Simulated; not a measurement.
# InBi3: one candidate structure

Aim: relax InBi3 from this start, Li3N type (P6/mmm, No. 191), and see where it ends.

Method: DFT PBE, scalar-relativistic, plane waves, PAW.

## (1) The structure to begin with

Symmetry: P6/mmm, No. 191, hexagonal system. Conventional cell: a = 5.225 Å, b = 5.225 Å, c = 5.514 Å, α = 90.00°, β = 90.00°, γ = 120.00°. In (site symmetry 6/mmm) has 8 Bi at 2.76 to 3.02 Å as nearest neighbours. Bi (site symmetry 6/mmm) has 2 In at 2.76 Å as nearest neighbours. Bi (site symmetry -6m2) has 3 Bi at 3.02 Å and 3 In at 3.02 Å as nearest neighbours.

As a file:

```cif
data_structure
_symmetry_space_group_name_H-M 'P 1'
_symmetry_Int_Tables_number 1
_cell_length_a 5.2247
_cell_length_b 5.2247
_cell_length_c 5.5141
_cell_angle_alpha 90.000
_cell_angle_beta 90.000
_cell_angle_gamma 120.000
_cell_volume 130.35
loop_
_atom_site_label
_atom_site_type_symbol
_atom_site_fract_x
_atom_site_fract_y
_atom_site_fract_z
_atom_site_occupancy
In1 In 0.00000 0.00000 0.00000 1
Bi1 Bi 0.00000 0.00000 0.50000 1
Bi2 Bi 0.33333 0.66667 0.00000 1
Bi3 Bi 0.66667 0.33333 0.00000 1
```

## (2) A first look at the start

File input.yaml:

```yaml
crystal:
  lattice:
    - [5.2246787658, 0.0, 0.0]
    - [-2.6123393829, 4.5247045379, 0.0]
    - [0.0, 0.0, 5.5141062668]
  atoms:
    - { symbol: In, position: [0.0, 0.0, 0.0] }
    - { symbol: Bi, position: [0.0, 0.0, 0.5] }
    - { symbol: Bi, position: [0.3333333333, 0.6666666667, 0.0] }
    - { symbol: Bi, position: [0.6666666667, 0.3333333333, 0.0] }
basis:
  ecutwfc: 420
kpoints:
  mp_grid: { grid: [6, 6, 4] }
hamiltonian:
  xc: pbe
scf:
  occupations: { method: gaussian, width: 0.1 }
  lower_state_search: "off"
output:
  forces: true
  stress: true
  eigenvalues: true
```

Started as:

```sh
$ dft run input.yaml --threads 1 --pin off --max-ram 2560MiB --backend cpu --events-out ev --progress --plain --runs-dir out
```

Standard output, cut to the lines that bear on the results:

```text
Warning: RAYON_NUM_THREADS=1 ignored (pool sized by the plan → 1); use --threads N
[...]
Pseudopotentials: kind: paw
Pseudopotential: In, paw, valence charge 13, recommended cutoff 420 eV (normal), In.paw
Pseudopotential: Bi, paw, valence charge 15, recommended cutoff 420 eV (normal), Bi.paw
Functional definition: PBE
[...]
Crystal: 4 atoms, lattice volume = 130.354 Å³
Basis set: ecut = 420 eV, 2545 PW (Γ), exchange–correlation on 72×72×80 points (8 copies of the dense FFT grid, shifted against one another)
Bands: 35, of which v1, the nominal top of the filled ones, is band 29 counted from 1 (28 counted from 0)
Symmetry: 24 space group operations
Space group: P6/mmm (ITA 191), of the structure as read, at distance tolerance 5.1e-5 Å
k-points: 21 of 144
[...]
SCF iter   1: F=—  HF=-42784.340888 eV  |F-HF|=—  |Δ(HF+E_count)|=         —  Δρ=1.88e-3  dr2=1.48e-2  ethr=1.77e-3  ⟨swp⟩=6.7  Hψ=3073  notcnv=0
[...]
SCF iter   6: F=-42784.339728 eV  HF=-42784.339728 eV  |F-HF|=2.98e-8  |Δ(HF+E_count)|=   1.67e-8  Δρ=7.53e-6  dr2=4.75e-8  ethr=1.72e-10  ⟨swp⟩=8.4  Hψ=3939  notcnv=0
[...]
SCF converged after 6 iterations
Free energy (F): -42784.339728 eV
[...]
E sigma→0 (E₀):  -42784.330875 eV
Entropy (-TS):   -0.017705 eV (-4.426 meV/atom)
Fermi energy:    9.920706 eV
[...]
--- Forces (eV/Å), atoms counted from 1 ---
  atom   1  In    -0.00000000     0.00000000     0.00000000
  atom   2  Bi    -0.00000000     0.00000000     0.00000000
  atom   3  Bi    -0.00000000     0.00000000     0.00000000
  atom   4  Bi     0.00000000    -0.00000000     0.00000000
[...]
--- Stress (GPa, compression-positive) ---
       14.663302      -0.000000       0.000000
       -0.000000      14.663302       0.000000
        0.000000       0.000000       8.248109
  P = ⅓ Tr σ = 12.5249 GPa (125.249 kbar)
--- Band table (eV; the first three rows and the last of 21) ---
[...]
```

Run time: 2.8 s. Hardware: 1 thread of Intel Xeon 6975P-C (Granite Rapids), shared host; peak memory 0.43 GiB.

From the probe: pressure 12.5 GPa, largest force 0.00 eV/Å, gap on this mesh none (metal). Stress or forces are large, so a loose relaxation on a coarse mesh comes first.

## (3) A loose first relaxation

input.yaml, as its differences from that of step 2:

```diff
@@ -23 +23,6 @@
   eigenvalues: true
+relax:
+  adjacent_minimum: "off"
+  f_tol: 0.04
+  max_steps: 70
+  cell: { stress_tol: 0.4 }
```

Started as:

```sh
$ dft run input.yaml --threads 1 --pin off --max-ram 2560MiB --backend cpu --events-out ev --progress --plain --runs-dir out
```

Standard output:

```text
Warning: RAYON_NUM_THREADS=1 ignored (pool sized by the plan → 1); use --threads N
Engine: dft, x86_64-unknown-linux-gnu
[... 4 set-up lines as earlier in the session ...]
  parameter kappa = 0.804
  parameter beta = 0.06672455060314922
  exchange = pbe_x(kappa = kappa, mu = beta*pi^2/3)
  correlation = pbe_c(beta = beta)
Crystal: 4 atoms, lattice volume = 130.354 Å³
Basis set: ecut = 420 eV, 2545 PW (Γ), exchange–correlation on 72×72×80 points (8 copies of the dense FFT grid, shifted against one another)
Bands: 35, of which v1, the nominal top of the filled ones, is band 29 counted from 1 (28 counted from 0)
[... 2 set-up lines as earlier in the session ...]
k-points: 21 of 144
Non-local potential: In, projectors of the file, l = 0: 2, l = 1: 2, l = 2: 2, l = 3: 2
Non-local potential: Bi, projectors of the file, l = 0: 2, l = 1: 2, l = 2: 2, l = 3: 2
PAW form: soft (Blöchl's): semilocal exchange-correlation on the pseudo side does not see the compensation charge
PAW one-centre angular grid: In, 590 points (default); XC on 64 Gauss nodes
PAW one-centre angular grid: Bi, 590 points (default); XC on 64 Gauss nodes
Initial density: superposition of atomic densities (neutral atoms: chi_scale 0, normalization atom), corrected by the library's trained network
Initial wavefunctions: pseudopotential atomic-orbital guess
Functional: x = pbe(κ = 0.804, μ = 0.2195149727645171), c = pbe(β = 0.06672455060314922)
SCF iter   1: F=—  HF=-42784.340889 eV  |F-HF|=—  |Δ(HF+E_count)|=         —  Δρ=1.88e-3  dr2=1.48e-2  ethr=1.77e-3  ⟨swp⟩=6.7  Hψ=3073  notcnv=0
preconditioner: auto → LDOS  [metal: Δε(μ)=0.016 eV  Ē_g=18.918 eV  σ=0.100 eV  W_gap=0.09  n_scr=22 (ndim 8)  ℏωp=24.8 eV  f_vac=0.049  D(μ)=3.59/eV (n_scr^D=20)  β→1.0]
SCF iter   2: F=—  HF=-42784.339776 eV  |F-HF|=—  |Δ(HF+E_count)|=   1.11e-3  Δρ=6.23e-4  dr2=7.00e-4  ethr=2.56e-5  ⟨swp⟩=2.2  Hψ=1151  notcnv=0
SCF iter   3: F=—  HF=-42784.339796 eV  |F-HF|=—  |Δ(HF+E_count)|=   2.02e-5  Δρ=3.96e-4  dr2=2.40e-4  ethr=1.21e-6  ⟨swp⟩=2.0  Hψ=1119  notcnv=0
SCF iter   4: F=—  HF=-42784.339701 eV  |F-HF|=—  |Δ(HF+E_count)|=   9.54e-5  Δρ=5.78e-5  dr2=4.65e-6  ethr=4.14e-7  ⟨swp⟩=2.0  Hψ=1109  notcnv=0
SCF iter   5: F=—  HF=-42784.339728 eV  |F-HF|=—  |Δ(HF+E_count)|=   2.70e-5  Δρ=1.88e-5  dr2=7.10e-7  ethr=8.01e-9  ⟨swp⟩=2.0  Hψ=1038  notcnv=0
SCF iter   6: F=-42784.339728 eV  HF=-42784.339728 eV  |F-HF|=2.97e-8  |Δ(HF+E_count)|=   1.72e-8  Δρ=7.53e-6  dr2=4.75e-8  ethr=1.72e-10  ⟨swp⟩=8.4  Hψ=3939  notcnv=0
SCF 1 converged in 6 iterations: F = -42784.339728 eV  dr2 = 4.75e-8
relax step   1: F+E_penalty+E_count = -42784.33972772 eV  Δ(F+E_penalty+E_count) = +0.000e0 eV  max|allowed force component| = 7.401e-17 eV/Å  Δτ_max = 0.0000 Å  P = +12.525 GPa  Ω = 130.354 Å³  (6 SCF iters, dr2 threshold 1.00e-7 eV, accepted)
Crystal: 4 atoms, lattice volume = 147.243 Å³
Basis set: ecut = 420 eV, 2845 PW (Γ), exchange–correlation on 72×72×80 points (8 copies of the dense FFT grid, shifted against one another)
Initial density: handed on by an earlier stage of this run
Initial wavefunctions: those handed on with the density
iter 1 solved again at ethr=2.39e-5 eV; its pass at ethr=3.10e-3 eV (dr2=1.39e-2 eV) is discarded
SCF iter   1: F=—  HF=-42785.220505 eV  |F-HF|=—  |Δ(HF+E_count)|=         —  Δρ=1.98e-3  dr2=1.40e-2  ethr=2.39e-5  ⟨swp⟩=2.0  Hψ=4674  notcnv=0
preconditioner: auto → LDOS  [metal: Δε(μ)=0.008 eV  Ē_g=18.477 eV  σ=0.100 eV  W_gap=0.05  n_scr=28 (ndim 8)  ℏωp=23.3 eV  f_vac=0.082  D(μ)=3.24/eV (n_scr^D=20)  β→1.0]
SCF iter   2: F=—  HF=-42785.217617 eV  |F-HF|=—  |Δ(HF+E_count)|=   2.89e-3  Δρ=6.65e-4  dr2=6.70e-4  ethr=2.39e-5  ⟨swp⟩=2.3  Hψ=1039  notcnv=0
SCF iter   3: F=—  HF=-42785.217638 eV  |F-HF|=—  |Δ(HF+E_count)|=   2.12e-5  Δρ=2.33e-4  dr2=7.78e-5  ethr=1.16e-6  ⟨swp⟩=2.0  Hψ=1349  notcnv=0
SCF iter   4: F=—  HF=-42785.217579 eV  |F-HF|=—  |Δ(HF+E_count)|=   5.86e-5  Δρ=8.42e-5  dr2=1.51e-5  ethr=1.34e-7  ⟨swp⟩=2.0  Hψ=1344  notcnv=0
SCF iter   5: F=—  HF=-42785.217576 eV  |F-HF|=—  |Δ(HF+E_count)|=   3.38e-6  Δρ=1.79e-5  dr2=7.35e-7  ethr=2.60e-8  ⟨swp⟩=2.0  Hψ=1034  notcnv=0
SCF iter   6: F=-42785.217576 eV  HF=-42785.217576 eV  |F-HF|=1.44e-8  |Δ(HF+E_count)|=   5.20e-8  Δρ=6.85e-6  dr2=5.25e-8  ethr=6.90e-10  ⟨swp⟩=6.7  Hψ=3354  notcnv=0
SCF 2 converged in 6 iterations: F = -42785.217576 eV  dr2 = 5.25e-8
relax step   2: F+E_penalty+E_count = -42785.21757582 eV  Δ(F+E_penalty+E_count) = -8.778e-1 eV  max|allowed force component| = 4.163e-17 eV/Å  Δτ_max = 0.0000 Å  P = +4.300 GPa  Ω = 147.243 Å³  energy of the carried Pulay correction = -3.722e-3 eV  (6 SCF iters, dr2 threshold 4.00e-7 eV, accepted)
Crystal: 4 atoms, lattice volume = 158.030 Å³
Basis set: ecut = 420 eV, 3103 PW (Γ), exchange–correlation on 72×72×80 points (8 copies of the dense FFT grid, shifted against one another)
iter 1 solved again at ethr=8.08e-6 eV; its pass at ethr=3.10e-3 eV (dr2=4.69e-3 eV) is discarded
SCF iter   1: F=—  HF=-42785.394012 eV  |F-HF|=—  |Δ(HF+E_count)|=         —  Δρ=1.04e-3  dr2=4.84e-3  ethr=8.08e-6  ⟨swp⟩=3.0  Hψ=4523  notcnv=0
preconditioner: auto → LDOS  [metal: Δε(μ)=0.004 eV  Ē_g=18.253 eV  σ=0.100 eV  W_gap=0.02  n_scr=28 (ndim 8)  ℏωp=22.5 eV  f_vac=0.094  D(μ)=3.20/eV (n_scr^D=20)  β→1.0]
SCF iter   2: F=—  HF=-42785.392723 eV  |F-HF|=—  |Δ(HF+E_count)|=   1.29e-3  Δρ=3.59e-4  dr2=2.70e-4  ethr=8.08e-6  ⟨swp⟩=2.0  Hψ=912  notcnv=0
SCF iter   3: F=—  HF=-42785.392729 eV  |F-HF|=—  |Δ(HF+E_count)|=   6.57e-6  Δρ=1.05e-4  dr2=2.88e-5  ethr=4.66e-7  ⟨swp⟩=2.0  Hψ=1142  notcnv=0
SCF iter   4: F=—  HF=-42785.392729 eV  |F-HF|=—  |Δ(HF+E_count)|=   7.90e-8  Δρ=5.66e-5  dr2=6.22e-6  ethr=4.97e-8  ⟨swp⟩=2.0  Hψ=1139  notcnv=0
SCF iter   5: F=-42785.392727 eV  HF=-42785.392727 eV  |F-HF|=7.62e-8  |Δ(HF+E_count)|=   2.57e-6  Δρ=9.76e-6  dr2=2.40e-7  ethr=6.90e-10  ⟨swp⟩=5.2  Hψ=3610  notcnv=0
SCF 3 converged in 5 iterations: F = -42785.392727 eV  dr2 = 2.40e-7
relax step   3: F+E_penalty+E_count = -42785.39272657 eV  Δ(F+E_penalty+E_count) = -1.752e-1 eV  max|allowed force component| = 1.850e-17 eV/Å  Δτ_max = 0.0000 Å  P = +1.139 GPa  Ω = 158.030 Å³  energy of the carried Pulay correction = -5.889e-3 eV  (5 SCF iters, dr2 threshold 4.00e-7 eV, accepted)
Crystal: 4 atoms, lattice volume = 163.347 Å³
Basis set: ecut = 420 eV, 3223 PW (Γ), exchange–correlation on 72×72×80 points (8 copies of the dense FFT grid, shifted against one another)
iter 1 solved again at ethr=1.94e-6 eV; its pass at ethr=3.10e-3 eV (dr2=1.12e-3 eV) is discarded
SCF iter   1: F=—  HF=-42785.409549 eV  |F-HF|=—  |Δ(HF+E_count)|=         —  Δρ=4.79e-4  dr2=1.15e-3  ethr=1.94e-6  ⟨swp⟩=3.0  Hψ=4543  notcnv=0
preconditioner: auto → LDOS  [metal: Δε(μ)=0.004 eV  Ē_g=18.174 eV  σ=0.100 eV  W_gap=0.02  n_scr=28 (ndim 8)  ℏωp=22.1 eV  f_vac=0.098  D(μ)=3.38/eV (n_scr^D=20)  β→1.0]
SCF iter   2: F=—  HF=-42785.409221 eV  |F-HF|=—  |Δ(HF+E_count)|=   3.28e-4  Δρ=1.63e-4  dr2=5.64e-5  ethr=1.94e-6  ⟨swp⟩=2.0  Hψ=911  notcnv=0
SCF iter   3: F=—  HF=-42785.409148 eV  |F-HF|=—  |Δ(HF+E_count)|=   7.37e-5  Δρ=6.43e-5  dr2=9.73e-6  ethr=9.73e-8  ⟨swp⟩=2.0  Hψ=1140  notcnv=0
SCF iter   4: F=—  HF=-42785.409146 eV  |F-HF|=—  |Δ(HF+E_count)|=   1.19e-6  Δρ=3.22e-5  dr2=1.82e-6  ethr=1.68e-8  ⟨swp⟩=2.0  Hψ=1030  notcnv=0
SCF iter   5: F=-42785.409146 eV  HF=-42785.409146 eV  |F-HF|=7.00e-8  |Δ(HF+E_count)|=   6.70e-7  Δρ=7.72e-6  dr2=1.23e-7  ethr=6.90e-10  ⟨swp⟩=6.3  Hψ=2885  notcnv=0
SCF 4 converged in 5 iterations: F = -42785.409146 eV  dr2 = 1.23e-7
relax step   4: F+E_penalty+E_count = -42785.40914564 eV  Δ(F+E_penalty+E_count) = -1.642e-2 eV  max|allowed force component| = 3.238e-17 eV/Å  Δτ_max = 0.0000 Å  P = -0.056 GPa  Ω = 163.347 Å³  energy of the carried Pulay correction = -6.902e-3 eV  (5 SCF iters, dr2 threshold 4.00e-7 eV, accepted)
Basis set: ecut = 420 eV, 3223 PW (Γ), exchange–correlation on 80×80×80 points (8 copies of the dense FFT grid, shifted against one another)
Initial wavefunctions: pseudopotential atomic-orbital guess (no wavefunctions were taken with the density)
iter 1 solved again at ethr=3.33e-7 eV; its pass at ethr=3.10e-3 eV (dr2=1.93e-4 eV) is discarded
SCF iter   1: F=—  HF=-42785.368254 eV  |F-HF|=—  |Δ(HF+E_count)|=         —  Δρ=1.34e-3  dr2=1.87e-4  ethr=3.33e-7  ⟨swp⟩=3.2  Hψ=5171  notcnv=0
preconditioner: auto → LDOS  [metal: Δε(μ)=0.031 eV  Ē_g=18.189 eV  σ=0.100 eV  W_gap=0.17  n_scr=28 (ndim 8)  ℏωp=22.1 eV  f_vac=0.098  D(μ)=3.42/eV (n_scr^D=20)  β→1.0]
SCF iter   2: F=—  HF=-42785.415917 eV  |F-HF|=—  |Δ(HF+E_count)|=   4.77e-2  Δρ=1.06e-4  dr2=9.30e-5  ethr=3.22e-7  ⟨swp⟩=2.8  Hψ=1021  notcnv=0
SCF iter   3: F=—  HF=-42785.415801 eV  |F-HF|=—  |Δ(HF+E_count)|=   1.16e-4  Δρ=7.63e-5  dr2=1.40e-5  ethr=1.60e-7  ⟨swp⟩=2.0  Hψ=896  notcnv=0
SCF iter   4: F=—  HF=-42785.415947 eV  |F-HF|=—  |Δ(HF+E_count)|=   1.46e-4  Δρ=3.14e-5  dr2=3.22e-6  ethr=2.41e-8  ⟨swp⟩=2.4  Hψ=1174  notcnv=0
SCF iter   5: F=—  HF=-42785.415906 eV  |F-HF|=—  |Δ(HF+E_count)|=   4.15e-5  Δρ=1.10e-5  dr2=3.08e-7  ethr=5.56e-9  ⟨swp⟩=2.0  Hψ=1350  notcnv=0
SCF iter   6: F=—  HF=-42785.415906 eV  |F-HF|=—  |Δ(HF+E_count)|=   2.52e-7  Δρ=2.30e-6  dr2=8.26e-9  ethr=5.31e-10  ⟨swp⟩=2.1  Hψ=1088  notcnv=0
SCF iter   7: F=-42785.415906 eV  HF=-42785.415906 eV  |F-HF|=3.27e-10  |Δ(HF+E_count)|=   6.82e-9  Δρ=9.41e-7  dr2=1.66e-9  ethr=4.41e-12  ⟨swp⟩=5.9  Hψ=2975  notcnv=0
SCF 5 converged in 7 iterations: F = -42785.415906 eV  dr2 = 1.66e-9
relax step   5: F+E_penalty+E_count = -42785.41590611 eV  Δ(F+E_penalty+E_count) = -6.760e-3 eV  max|allowed force component| = 3.556e-17 eV/Å  Δτ_max = 0.0000 Å  P = -0.003 GPa  Ω = 163.347 Å³  stress off target by 7.05e-2 GPa  SCF on the basis re-selected at this cell (its energy is not comparable with the rows above)  (7 SCF iters)
basis re-selected at this cell: Δ(F+E_penalty+E_count) = -6.760e-3 eV, ΔP = +0.054 GPa vs the last step (what re-selecting the basis moved, of the pressure what is left beyond the Pulay correction that the steps carried, after the strain that the cell walked since its last selection, with what the two solves' SCF thresholds leave and, on support functions, any second-order correction that the steps lacked; it is no measure of the basis error at this ecutwfc). The dense FFT grid was sized anew with the basis: this SCF ran on 40×40×40 points, the steps before it on 36×36×40, so part of this shift can come from that change (see relax.cell in the input reference). This SCF's stress stands 7.05e-2 GPa from its target on what of the cell is left free (relax.cell.stress_tol is 4.00e-1 GPa) and its largest allowed force component is 3.56e-17 eV/Å (relax.f_tol is 4.00e-2 eV/Å): within both
SCF converged after 7 iterations
Free energy (F): -42785.415906 eV
Harris-Foulkes:  -42785.415906 eV  (|F-HF|=3.27e-10)
Internal energy: -42785.398847 eV  (E = F + TS)
E sigma→0 (E₀):  -42785.407377 eV
Entropy (-TS):   -0.017059 eV (-4.265 meV/atom)
Fermi energy:    7.012768 eV
--- Per-component energies (eV) ---
  E_band       = -513.861127
  E_kinetic    = 1145.500817
  E_local      = -7000.891398  (includes V_loc(G=0)·N_el)
  E_nonlocal   = 2045.156558
  E_hartree    = 2491.677846
  E_xc         = -667.070023
  E_vxc        = -528.928894  (∫ρ·V_xc dr)
  E_paw        = -36142.023659  (= ΣΔE_a)
  E_vpaw       = -1158.055611  (= ΣTr[D̂ρ^β])
  E_aug_tail   = -0.001275  (compensation charges beyond the density's cutoff)
  E_ewald      = -4657.747715
  E_smearing   = -0.017059  (= −TS)
  E_closure    = -0.000000  (closes the sum)
  Σ components = -42785.415906   (vs F -42785.415906, Δ=0.00e0)
--- Forces (eV/Å), atoms counted from 1 ---
  atom   1  In    -0.00000000     0.00000000     0.00000000
  atom   2  Bi     0.00000000    -0.00000000     0.00000000
  atom   3  Bi    -0.00000000     0.00000000     0.00000000
  atom   4  Bi     0.00000000    -0.00000000     0.00000000
  max |Σ_I F_I| component: 3.47e-18 eV/Å
--- Stress (GPa, compression-positive) ---
       -0.039179      -0.000000       0.000000
       -0.000000      -0.039179       0.000000
        0.000000       0.000000       0.070517
  P = ⅓ Tr σ = -0.0026 GPa (-0.026 kbar)
--- Band table (eV; the first three rows and the last of 21) ---
  k-point 0: bands = ["-15.9481", "-15.9481", "-15.9460", "-15.9046", "-15.9046", "-15.8645", "-15.8645", "-15.8475", "-15.8475", "-15.8277", "-15.6563", "-15.6002", "-15.6002", "-15.5918", "-15.5918", "-7.6300", "-7.5301", "-7.5301", "-7.4751", "-7.4751", "-5.2280", "-3.0477", "-2.0306", "3.5163", "4.0924", "4.5190", "4.5190", "5.0746", "5.0746", "6.9013", "8.1300", "8.1300", "8.3908", "10.1997", "12.9180"]
  k-point 1: bands = ["-15.9481", "-15.9481", "-15.9459", "-15.9046", "-15.9046", "-15.8647", "-15.8647", "-15.8473", "-15.8473", "-15.8276", "-15.6502", "-15.5997", "-15.5997", "-15.5917", "-15.5917", "-7.6221", "-7.5302", "-7.5302", "-7.4787", "-7.4787", "-5.1490", "-3.2282", "-2.0254", "2.6530", "4.5384", "4.5384", "4.9539", "5.3078", "5.3078", "7.4425", "7.5410", "7.5410", "8.1965", "11.3998", "12.2379"]
  k-point 2: bands = ["-15.9481", "-15.9481", "-15.9458", "-15.9047", "-15.9047", "-15.8648", "-15.8648", "-15.8472", "-15.8472", "-15.8275", "-15.6441", "-15.5992", "-15.5992", "-15.5916", "-15.5916", "-7.6142", "-7.5302", "-7.5302", "-7.4823", "-7.4823", "-5.0531", "-3.4259", "-2.0201", "2.3054", "4.5583", "4.5583", "4.9935", "5.6770", "5.6770", "6.8900", "6.8900", "8.0243", "9.5482", "10.5641", "11.7741"]
  k-point 20: bands = ["-16.0168", "-15.9589", "-15.9589", "-15.9116", "-15.8762", "-15.8762", "-15.8404", "-15.8336", "-15.8336", "-15.7931", "-15.6438", "-15.5996", "-15.5996", "-15.5915", "-15.5915", "-7.5889", "-7.5319", "-7.5319", "-7.4835", "-7.4835", "-3.7533", "-3.7533", "-3.3570", "0.2871", "5.0703", "5.0703", "5.8235", "5.8397", "5.8397", "8.1346", "8.1346", "9.8672", "9.9411", "10.8400", "12.1194"]
--- Relaxed structure (4 steps of the walk, 4 accepted, 1 SCFs on fresh bases) ---
  F+E_penalty+E_count = -42785.41590611 eV   max|allowed force component| = 3.556e-17 eV/Å   (the final SCF, on the basis selected at the relaxed cell)
  cell:  # Å, volume = 163.3467 Å³
    - [5.673258726460549, 3.188988722357772e-33, 0.0]
    - [-2.8366293632302746, 4.913186179356588, 0.0]
    - [0.0, 0.0, 5.860228337519881]
  atoms:
    - { symbol: In, position: [8.754468364457793e-35, 1.117325133990079e-34, 0.0] }
    - { symbol: Bi, position: [-8.293889178831821e-35, -3.724417113300262e-35, 0.5] }
    - { symbol: Bi, position: [0.3333333333333333, 0.6666666666666667, 0.0] }
    - { symbol: Bi, position: [0.6666666666666667, 0.3333333333333333, 0.0] }
```

Wall time 18 s (1 thread of Intel Xeon 6975P-C (Granite Rapids), shared host); peak memory 0.48 GiB.

The steps of the relaxation:

```csv
step,energy from step 1 (eV/cell),largest force component (eV/Å),pressure (GPa),volume (Å³)
1,0.0000,0.0000,12.52,130.35
2,-0.8778,0.0000,4.30,147.24
3,-1.0530,0.0000,1.14,158.03
4,-1.0694,0.0000,-0.06,163.35
5,-1.0762,0.0000,0.00,163.35
```

Step 1 is the start. Step 5 repeats the geometry before it on a plane-wave basis chosen anew for that cell, so its energy need not be comparable with the rows above.

|  | before | after | change |
| --- | --- | --- | --- |
| a (Å) | 5.225 | 5.673 | +8.6 % |
| b (Å) | 5.225 | 5.673 | +8.6 % |
| c (Å) | 5.514 | 5.860 | +6.3 % |
| volume (Å³/atom) | 32.59 | 40.84 | +25.3 % |
| shortest distance (Å) | 2.757 | 2.930 | +6.3 % |
| space group (0.01 Å) | P6/mmm | P6/mmm | same |

The run keeps the 24 symmetry operations of the start, so it could not have lowered the symmetry.

[end of part 1 of 2]
